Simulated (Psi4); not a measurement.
# OMP2/def2-TZVP (density fitting for correlation) run of Li4H4 ((LiH)4 cube)

What is the vertical singlet–triplet gap of Li4H4 ((LiH)4 cube) at OMP2/def2-TZVP (density fitting for correlation)? 

Program for the calculation: Psi4 1.11.

## (1) The structure to begin with

Li4H4 has 8 atoms, charge 0, and is taken as a singlet. The shape comes from GFN1-xTB, which is rough for such elements, and wasn't checked as a minimum.

Bond lengths: Li1–H2 1.832 Å, H2–Li3 1.826 Å, Li1–H4 1.824 Å, Li3–H4 1.837 Å, H4–Li5 1.832 Å, Li1–H6 1.831 Å, Li5–H6 1.833 Å, H2–Li7 1.840 Å, H6–Li7 1.831 Å, Li3–H8 1.825 Å, Li5–H8 1.825 Å, Li7–H8 1.827 Å. Some angles: Li1–H2–Li3 82.9°, Li1–H2–Li7 82.5°, Li3–H2–Li7 82.6°, Li1–H4–Li3 82.8°, Li1–H4–Li5 83.0°, Li3–H4–Li5 82.5°, Li1–H6–Li5 82.8°, Li1–H6–Li7 82.8°, Li5–H6–Li7 82.6°, Li3–H8–Li5 83.0°.

## (2) A single-point energy at OMP2/def2-TZVP (density fitting for correlation)

Input file job.dat:

```
memory 1600 MB

molecule mol {
  0 1
  Li     1.293290     0.325620     0.645200
  H      0.541010     1.489960    -0.553290
  Li    -0.996260     1.046320     0.327570
  H     -0.198880     0.067650     1.662670
  Li    -0.485230    -1.311870     0.491600
  H      1.125480    -1.185740    -0.374880
  Li     0.180880    -0.063960    -1.470610
  H     -1.460300    -0.367970    -0.728270
  symmetry c1
}

set {
  basis def2-TZVP
  reference rhf
  puream true
  e_convergence 1e-09
  d_convergence 1e-08
  scf_type pk
  num_frozen_docc 0
}

E, wfn = energy('omp2', return_wfn=True)
```

Started as:

```bash
$ psi4 -n 1 job.dat job.out
```

job.out:

```text
[...]
  Running in c1 symmetry.
[...]
  Nuclear repulsion =   25.384956694826894
[...]
  Multiplicity = 1
[...]
  Nalpha       = 8
  Nbeta        = 8
[...]
    Number of basis functions: 80
[...]
   @RHF iter   1:   -32.13377472684443   -6.31154e-01   2.16666e-03 ADIIS/DIIS
[...]
   @RHF iter   8:   -32.15379962398031   -1.30740e-12   9.56975e-10 DIIS
[...]
    Orbital Energies [Eh]
    ---------------------
    Doubly Occupied:
       1A     -2.401691     2A     -2.399460     3A     -2.399081
       4A     -2.398698     5A     -0.446744     6A     -0.352295
       7A     -0.351386     8A     -0.350968
[...]
  @RHF Final Energy:   -32.15379962398031
   => Energetics <=
    Nuclear Repulsion Energy =             25.3849566948268937
    One-Electron Energy =                 -92.8768653367866079
    Two-Electron Energy =                  35.3381090179794057
    Total Energy =                        -32.1537996239803050
[...]
 Multipole Moments:
 ------------------------------------------------------------------------------------
     Multipole            Electronic (a.u.)      Nuclear  (a.u.)        Total (a.u.)
 ------------------------------------------------------------------------------------
 L = 1.  Multiply by 2.5417464519 to convert [e a0] to [Debye]
 Dipole X            :         -0.0316428            0.0137566           -0.0178862
 Dipole Y            :         -0.0170951            0.0073249           -0.0097702
 Dipole Z            :         -0.0263657            0.0117255           -0.0146402
 Magnitude           :                                                    0.0250941
[...]
	Warning: cc_lambda option is changed to TRUE
	For this residual convergence, default PCG convergence is:     1.00e-07
[...]
	DF-MP2 Total Energy (a.u.)         :   -32.37423839839184
[...]
	DF-MP2 Total Energy (a.u.)         :   -32.37476370073169
[...]
	DF-OMP2 Total Energy (a.u.)        :   -32.37476370073131
[...]
```

Run time: 5.7 s. Hardware: 1 thread of Intel Xeon Platinum 8124M at 3.00GHz (Skylake/Cascade Lake), shared host; peak memory 0.26 GiB.

## (3) The triplet at the same level

Input file h4li4.json:

```json
{
 "schema_name": "qcschema_input",
 "schema_version": 1,
 "molecule": {
  "schema_name": "qcschema_molecule",
  "schema_version": 2,
  "symbols": ["Li", "H", "Li", "H", "Li", "H", "Li", "H"],
  "geometry": [2.4439639, 0.61533262, 1.2192513, 1.02236073, 2.81561634, -1.04556657, -1.88265855, 1.97725824, 0.61901759, -0.37582873, 0.12783997, 3.14199094, -0.91695181, -2.47907501, 0.92898936, 2.12684896, -2.24072386, -0.70842053, 0.34181366, -0.12086688, -2.77905014, -2.75956706, -0.69536252, -1.37623084],
  "molecular_charge": 0,
  "molecular_multiplicity": 3,
  "fix_symmetry": "c1"
 },
 "driver": "energy",
 "model": {
  "method": "omp2",
  "basis": "def2-TZVP"
 },
 "keywords": {
  "reference": "uhf",
  "puream": true,
  "e_convergence": 1e-09,
  "d_convergence": 1e-08,
  "scf_type": "pk",
  "num_frozen_docc": 0,
  "maxiter": 200
 }
}
```

Started as:

```bash
$ psi4 --qcschema h4li4.json -n 1 --memory 1600MB
```

stdout:

```text
[...]
  Running in c1 symmetry.
[...]
  Nuclear repulsion =   25.384956689264460
[...]
  Multiplicity = 3
[...]
  Nalpha       = 9
  Nbeta        = 7
[...]
    Number of basis functions: 80
[...]
   @UHF iter   1:   -31.91044030509053   -4.07819e-01   1.97532e-03 ADIIS/DIIS
[...]
   @UHF iter  23:   -31.96616202917052   -2.11600e-11   8.52268e-09 DIIS
[...]
   @S^2 Observed:                2.002460811E+00
[...]
    Orbital Energies [Eh]
    ---------------------
    Alpha Occupied:
       1A     -2.473207     2A     -2.469709     3A     -2.467934
       4A     -2.439367     5A     -0.695384     6A     -0.467001
       7A     -0.394755     8A     -0.393669     9A     -0.122933
    Alpha Virtual:
      10A      0.009724    11A      0.009935    12A      0.030186
      13A      0.075703    14A      0.076121    15A      0.127129
      16A      0.128153    17A      0.129575    18A      0.142740
      19A      0.153899    20A      0.173134    21A      0.173792
      22A      0.179092    23A      0.179639    24A      0.185597
      25A      0.231420    26A      0.273190    27A      0.274011
[...]
  @UHF Final Energy:   -31.96616202917052
   => Energetics <=
    Nuclear Repulsion Energy =             25.3849566892644596
    One-Electron Energy =                 -91.6835716741784665
    Two-Electron Energy =                  34.3324529557434914
    Total Energy =                        -31.9661620291705191
  UHF NO Occupations:
  HONO-2 :    7  A 1.9992085
  HONO-1 :    8  A 1.0000000
[...]
 Multipole Moments:
 ------------------------------------------------------------------------------------
     Multipole            Electronic (a.u.)      Nuclear  (a.u.)        Total (a.u.)
 ------------------------------------------------------------------------------------
 L = 1.  Multiply by 2.5417464519 to convert [e a0] to [Debye]
 Dipole X            :          0.2441518            0.0137566            0.2579083
 Dipole Y            :          0.1003673            0.0073249            0.1076922
 Dipole Z            :         -0.6575451            0.0117255           -0.6458196
 Magnitude           :                                                    0.7037025
[...]
	Warning: cc_lambda option is changed to TRUE
	For this residual convergence, default PCG convergence is:     1.00e-07
[...]
	DF-SCS-MP2 Total Energy (a.u.)     :   -32.20331669587610
	DF-SOS-MP2 Total Energy (a.u.)     :   -32.21957412402699
[...]
	DF-SCS-OMP2 Total Energy (a.u.)    :   -32.20532331273536
	DF-SOS-OMP2 Total Energy (a.u.)    :   -32.20185038778713
	DF-SCS(N)-OMP2 Total Energy (a.u.) :   -31.98215716565123
[...]
	DF-OMP2 Total Energy (a.u.)        :   -32.17259745165123
[...]
```

The result, in JSON:

```text
{
 "driver": "energy",
 "model": {
  "method": "omp2",
  "basis": "def2-TZVP"
 },
 "success": true,
 "return_result": -32.17259745165123,
 "properties": {
  "calcinfo_nbasis": 80,
  "calcinfo_nmo": 80,
  "calcinfo_nalpha": 9,
  "calcinfo_nbeta": 7,
  "calcinfo_natom": 8,
  "nuclear_repulsion_energy": 25.38495668926446,
  "return_energy": -32.17259745165123,
  "scf_one_electron_energy": -91.68357167417847,
  "scf_two_electron_energy": 34.33245295574349,
  "scf_dipole_moment": [0.25790831748548193, 0.10769220081034686, -0.6458195974613454],
  "scf_total_energy": -31.96616202917052,
  "scf_iterations": 23,
  "mp2_same_spin_correlation_energy": -0.009707429744999082,
  "mp2_opposite_spin_correlation_energy": -0.19493238065882398,
  "mp2_singles_energy": 0.0,
  "mp2_doubles_energy": -0.20463981040382306,
  "mp2_correlation_energy": -0.20463981040382606,
  "mp2_total_energy": -32.170801839574345
 }
}
```

Run time: 22 s. Hardware: 1 thread of Intel Xeon Platinum 8124M at 3.00GHz (Skylake/Cascade Lake), shared host; peak memory 0.27 GiB.

## (4) Summary of results

Level: OMP2/def2-TZVP (density fitting for correlation).

| quantity | value |
| --- | --- |
| singlet: total energy | -32.37476 Eh |
| singlet: HOMO energy (Hartree–Fock orbitals) | -9.55 eV |
| singlet: LUMO energy (Hartree–Fock orbitals) | 1.27 eV |
| singlet: HOMO–LUMO gap (Hartree–Fock orbitals) | 10.82 eV |
| singlet: correlation energy | -221.0 mEh |
| triplet: total energy | -32.17260 Eh |
| triplet: HOMO energy (Hartree–Fock orbitals) (highest over α and β) | -3.35 eV |
| triplet: LUMO energy (Hartree–Fock orbitals) (lowest over α and β) | -2.44 eV |
| triplet: correlation energy | -206.4 mEh |
| triplet: ⟨S²⟩ of the reference determinant | 2.002 |
| vertical energy of the triplet above the singlet | 5.501 eV |

In words: At this shape the triplet lies 5.50 eV (531 kJ/mol) above the singlet.
